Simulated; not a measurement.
# TaSiH3+ (doublet): the correlation ladder at a displaced geometry (v2), def2-SVP

One table from this session's results is given with a row withheld; the runs are named, their logs left out.

Method: def2-SVP, core rule «outside noble gas», up to 9 orbitals frozen; program: unnamed code, Gaussian basis.

Plan: UHF; CCSD(T) on ROHF; CCSD(T) on UHF; CISD as a restricted active space (open shells left free, so some higher excitations enter); CCSDT(Q) on UHF; CASSCF and NEVPT2, 9 electrons in 9 orbitals.

21 further runs of the same task are left out: 1 for a known fault of the program, 7 that didn't finish, 13 set aside as unsound or not needed. Runs told in other sessions of the task aren't counted.

### The geometry

The geometry is a PBE0/def2-TZVP stationary point (not a proven minimum) with its atoms shifted at random (size 0.100 Å). No spin-orbit coupling is included. Elements past krypton take def2 core potentials.

5 atoms, charge 1, spin multiplicity 2.

Atoms are counted from 1 here; the program's logs count them from 0.

Bond lengths: Ta1–Si2 2.407 Å, Ta1–H5 1.876 Å, Si2–H3 1.521 Å, Si2–H4 1.425 Å, Si2–H5 1.667 Å. Angles: Si2–Ta1–H5 43.7°, Ta1–Si2–H3 121.3°, Ta1–Si2–H4 122.8°, Ta1–Si2–H5 51.0°, H3–Si2–H4 110.9°, H3–Si2–H5 98.4°, H4–Si2–H5 102.1°, Ta1–H5–Si2 85.4°.

Set-up of the first run:

in.yaml reads:

```yaml
crystal:
  periodic: [false, false, false]
  atoms:
    - {symbol: Ta, position_ang: [0.023330, -0.000150, 0.354850]}
    - {symbol: Si, position_ang: [-0.194766, 0.008224, -2.041916]}
    - {symbol: H, position_ang: [-0.015181, -1.264144, -2.855737]}
    - {symbol: H, position_ang: [0.067929, 1.160474, -2.837523]}
    - {symbol: H, position_ang: [1.186069, -0.098604, -1.113780]}
basis:
  gaussian: {orbitals: def2-SVP}
total_charge: 1
magnetization: {spin_polarized: true, initial_magnetization: 1}
hamiltonian: {xc: hf}
output: {orbitals: {seedname: orbitals}}
```

Started as:

```console
dft run in.yaml --threads 1 --pin off --events-out ev --progress --plain --max-ram 2393MiB
```

Steps of the session up to this table: UHF; CCSD(T) on ROHF; CCSD(T) on UHF; CISD as a restricted active space (open shells left free, so some higher excitations enter); CCSDT(Q) on UHF; CASSCF and NEVPT2, 9 electrons in 9 orbitals.

One of the session's tables, all rows but one given; the rest of the session is left out.

It belongs to the step «Misses and costs». 

```
   method  from UCCSDT(Q) (kJ/mol)
      UHF                   +579.2
     RMP2                   +209.3
     UMP2                   +142.9
    RCCSD                    +87.8
    UCCSD                        ?
 RCCSD(T)                    +51.3
 UCCSD(T)                    +16.2
   UCCSDT                     +3.2
UCCSDT(Q)                        0
```

**Question.** Estimate the row for UCCSD.

**Answer.** from UCCSDT(Q) (kJ/mol): +40.3. In the column «from UCCSDT(Q) (kJ/mol)» it lies between UCCSD(T) (+16.2) and RCCSD(T) (+51.3).

Not comparable, so not listed: CISD as a restricted active space (open shells left free, so some higher excitations enter) (they don't share determinant, frozen orbitals or solution with the rows shown, or repeat one).

Left out of the table: CASSCF frontier, NEVPT2 frontier (the active space lost an orbital or holds another state than full CI finds).

To keep in mind: The determinant of CCSD(T) (⟨S²⟩ 1.77) is far from a pure spin state, so its energy mixes those of several spin states; high orders of coupled cluster remove much of that, low ones don't. The determinant of CCSDT(Q) (⟨S²⟩ 1.77) is far from a pure spin state, so its energy mixes those of several spin states; high orders of coupled cluster remove much of that, low ones don't. Left out of the table: ROHF (another determinant or state than the rows shown). The program flags RCCSD(T), UCCSD(T), UCCSDT(Q) as in doubt, so the zero of the table is itself unsure. Warnings: spin contamination; coupled cluster took another determinant than the lowest; large T1 diagnostic. Restricted and unrestricted rows rest on different reference determinants; a gap between their highest levels can come from leftover correlation error, from unlike frozen cores or from another state. Warnings in the runs' records: large orbital response, passed over end.

Run times: 6 timed runs behind this (inputs of 5 atoms) took 6 s to 17 min of wall time each (median 76 s), on one thread of Arm Neoverse V1. Among them: CCSD(T)/def2-SVP (2 runs), 1.7 to 6.1 min each; CCSDT(Q)/def2-SVP, 17 min. This isn't a like-for-like benchmark. The hosts were shared, and the program was a development build.
